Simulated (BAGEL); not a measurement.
# RI-MP2/def2-SVP (density fitting with qzvpp-jkfit) run of C2H2ClSe− (SMILES C=C(Cl)[Se-])

Aim: the energy change on altering one bond length of C2H2ClSe− at RI-MP2/def2-SVP (density fitting with qzvpp-jkfit), from 2 runs. 

Program for the calculation: BAGEL 1.2.2.

4 further runs of the same task are left out: 4 that didn't finish.

## 1. The system as given

C2H2ClSe−: 6 atoms, total charge -1, spin state singlet. As SMILES, `C=C(Cl)[Se-]`. The shape comes from GFN2-xTB, which is rough for such elements, and wasn't checked as a minimum.

Bond lengths: C1–C2 1.327 Å, C2–Cl3 1.745 Å, C2–Se4 1.857 Å, C1–H5 1.076 Å, C1–H6 1.078 Å. Angles: C1–C2–Cl3 117.4°, C1–C2–Se4 125.8°, Cl3–C2–Se4 116.9°, C2–C1–H5 119.5°, C2–C1–H6 122.4°, H5–C1–H6 118.1°.

## 2. A single-point energy at RI-MP2/def2-SVP (density fitting with qzvpp-jkfit)

input.json

```json
{ "bagel": [

{
  "title": "molecule",
  "basis": "svp",
  "df_basis": "qzvpp-jkfit",
  "angstrom": "true",
  "geometry": [
    { "atom": "C", "xyz": [       0.602270,       0.080310,       0.510290 ] },
    { "atom": "C", "xyz": [      -0.403800,      -0.058580,      -0.343140 ] },
    { "atom": "Cl", "xyz": [      -1.364610,       1.356570,      -0.687360 ] },
    { "atom": "Se", "xyz": [      -0.883550,      -1.629610,      -1.210010 ] },
    { "atom": "H", "xyz": [       1.216880,      -0.770130,       0.747260 ] },
    { "atom": "H", "xyz": [       0.832820,       1.021430,       0.982950 ] }
  ]
},

{ "title": "hf", "charge": -1 },

{ "title": "mp2", "charge": -1, "ncore": 16 }

]}
```

The run is started by

```console
BAGEL_NUM_THREADS=1 BAGEL input.json > input.out
```

The log of the run:

```text
* using 1 threads per process

  ===============================================================
  ===============================================================

  *** Geometry ***

  { "atom" : "C", "xyz" : [      1.138125,      0.151764,      0.964308 ] },
  { "atom" : "C", "xyz" : [     -0.763071,     -0.110700,     -0.648441 ] },
  { "atom" : "Cl", "xyz" : [     -2.578739,      2.563546,     -1.298922 ] },
  { "atom" : "Se", "xyz" : [     -1.669668,     -3.079517,     -2.286588 ] },
  { "atom" : "H", "xyz" : [      2.299570,     -1.455335,      1.412117 ] },
  { "atom" : "H", "xyz" : [      1.573802,      1.930223,      1.857506 ] },

  Number of auxiliary basis functions:      580

  Since a DF basis is specified, we compute 2- and 3-index integrals:
    o Being stored without compression. Storage requirement is 0.036 GB

  Number of basis functions:       88
  Number of electrons      :       65

    * METHOD: MOLECULE                             0.35

  *** RHF ***

  === Nuclear Repulsion ===
   287.1219254891

      * DIIS with orbital gradients will be used.

  === RHF iteration (svp) ===
      0      -2935.63127202          0.01175876           0.13
      1      -2935.71842736          0.00561249           0.12
      2      -2935.73455098          0.00114778           0.12
      3      -2935.73604234          0.00036713           0.12
      4      -2935.73615950          0.00012846           0.12
      5      -2935.73618722          0.00006682           0.12
      6      -2935.73619480          0.00002403           0.12
      7      -2935.73619564          0.00000823           0.12
      8      -2935.73619575          0.00000234           0.13
      9      -2935.73619575          0.00000123           0.13
     10      -2935.73619576          0.00000040           0.12
     11      -2935.73619576          0.00000014           0.12
     12      -2935.73619576          0.00000006           0.12
     13      -2935.73619576          0.00000002           0.12
     14      -2935.73619576          0.00000001           0.12
    * SCF iteration converged.

    * Permanent dipole moment:
           (   -0.140423,    -0.748531,    -0.341605) a.u.

    * METHOD: HF                                   2.11

  *** RHF ***

  === Nuclear Repulsion ===
   287.1219254891

      * DIIS with orbital gradients will be used.

  === RHF iteration (svp) ===
      0      -2935.73619576          0.00000000           0.12
    * SCF iteration converged.

    * Permanent dipole moment:
           (   -0.140424,    -0.748531,    -0.341605) a.u.

  === DF-MP2 calculation ===

    * freezing 16 orbitals
    * 3-index integral transformation done
    * assembly done

      MP2 correlation energy:   -0.6345824706      0.06

      MP2 total energy:       -2936.3707782275

    * METHOD: MP2                                  0.32

  ===============================================================
```

Run time: 2.9 s. Hardware: 1 thread of Arm Neoverse V1, shared host; peak memory 0.16 GiB.

## 3. The distorted shape at the same level

mp2.json

```json
{ "bagel" : [

{
  "title" : "molecule",
  "basis" : "svp",
  "df_basis" : "qzvpp-jkfit",
  "angstrom" : true,
  "geometry" : [
    { "atom" : "C", "xyz" : [    1.755221,   -1.617839,    0.923346 ] },
    { "atom" : "C", "xyz" : [    0.749151,   -1.756729,    0.069916 ] },
    { "atom" : "Cl", "xyz" : [   -1.364610,    1.356570,   -0.687360 ] },
    { "atom" : "Se", "xyz" : [    0.269401,   -3.327759,   -0.796954 ] },
    { "atom" : "H", "xyz" : [    2.369831,   -2.468279,    1.160316 ] },
    { "atom" : "H", "xyz" : [    1.985771,   -0.676719,    1.396006 ] }
  ]
},
{
  "title" : "hf",
  "charge" : -1
},
{
  "title" : "mp2",
  "charge" : -1,
  "ncore" : 16
}

]}
```

The run is started by

```console
BAGEL_NUM_THREADS=1 BAGEL mp2.json > mp2.out
```

The log of the run:

```text
* using 1 threads per process

  ===============================================================
  ===============================================================

  *** Geometry ***

  { "atom" : "C", "xyz" : [      3.316887,     -3.057273,      1.744871 ] },
  { "atom" : "C", "xyz" : [      1.415690,     -3.319737,      0.132122 ] },
  { "atom" : "Cl", "xyz" : [     -2.578739,      2.563546,     -1.298922 ] },
  { "atom" : "Se", "xyz" : [      0.509094,     -6.288553,     -1.506025 ] },
  { "atom" : "H", "xyz" : [      4.478332,     -4.664371,      2.192679 ] },
  { "atom" : "H", "xyz" : [      3.752563,     -1.278814,      2.638069 ] },

  Number of auxiliary basis functions:      580

  Since a DF basis is specified, we compute 2- and 3-index integrals:
    o Being stored without compression. Storage requirement is 0.036 GB

  Number of basis functions:       88
  Number of electrons      :       65

    * METHOD: MOLECULE                             0.33

  *** RHF ***

  === Nuclear Repulsion ===
   221.3776800749

      * DIIS with orbital gradients will be used.

  === RHF iteration (svp) ===
      0      -2935.50497908          0.01128971           0.14
      1      -2935.60881920          0.00618861           0.13
      2      -2935.63131282          0.00142032           0.12
      3      -2935.63376520          0.00075903           0.12
      4      -2935.63428929          0.00032016           0.12
      5      -2935.63440541          0.00013424           0.12
      6      -2935.63444464          0.00006688           0.12
      7      -2935.63445477          0.00002713           0.12
      8      -2935.63445696          0.00001340           0.12
      9      -2935.63445740          0.00000832           0.12
     10      -2935.63445763          0.00000330           0.12
     11      -2935.63445764          0.00000195           0.12
     12      -2935.63445765          0.00000070           0.12
     13      -2935.63445765          0.00000039           0.12
     14      -2935.63445765          0.00000016           0.12
     15      -2935.63445765          0.00000008           0.12
     16      -2935.63445765          0.00000003           0.12
     17      -2935.63445765          0.00000002           0.12
     18      -2935.63445765          0.00000001           0.12
     19      -2935.63445765          0.00000001           0.13
    * SCF iteration converged.

    * Permanent dipole moment:
           (   -2.879646,     4.700862,    -0.890509) a.u.

    * METHOD: HF                                   2.69

  *** RHF ***

  === Nuclear Repulsion ===
   221.3776800749

      * DIIS with orbital gradients will be used.

  === RHF iteration (svp) ===
      0      -2935.63445765          0.00000001           0.13
    * SCF iteration converged.

    * Permanent dipole moment:
           (   -2.879646,     4.700862,    -0.890509) a.u.

  === DF-MP2 calculation ===

    * freezing 16 orbitals
    * 3-index integral transformation done
    * assembly done

      MP2 correlation energy:   -0.6318522790      0.06

      MP2 total energy:       -2936.2663099336

    * METHOD: MP2                                  0.33

  ===============================================================
```

It took 3.6 s on 1 thread of Arm Neoverse V1, shared host; peak memory 0.16 GiB.

## 4. Results

Level: RI-MP2/def2-SVP (density fitting with qzvpp-jkfit), 16 core orbitals frozen.

| quantity | value |
| --- | --- |
| first shape: total energy | -2936.37078 Eh |
| first shape: correlation energy (16 core orbitals frozen) | -634.6 mEh |
| distorted shape: total energy | -2936.26631 Eh |
| distorted shape: correlation energy (16 core orbitals frozen) | -631.9 mEh |
| energy change with the C2–Cl3 bond stretched from 1.745 to 3.839 Å | 2.843 eV |

**Reading.** With the C2–Cl3 bond stretched from 1.745 to 3.839 Å the energy rises by 2.84 eV (66 kcal/mol). The first shape isn't relaxed at this level, so the change isn't measured from a minimum.
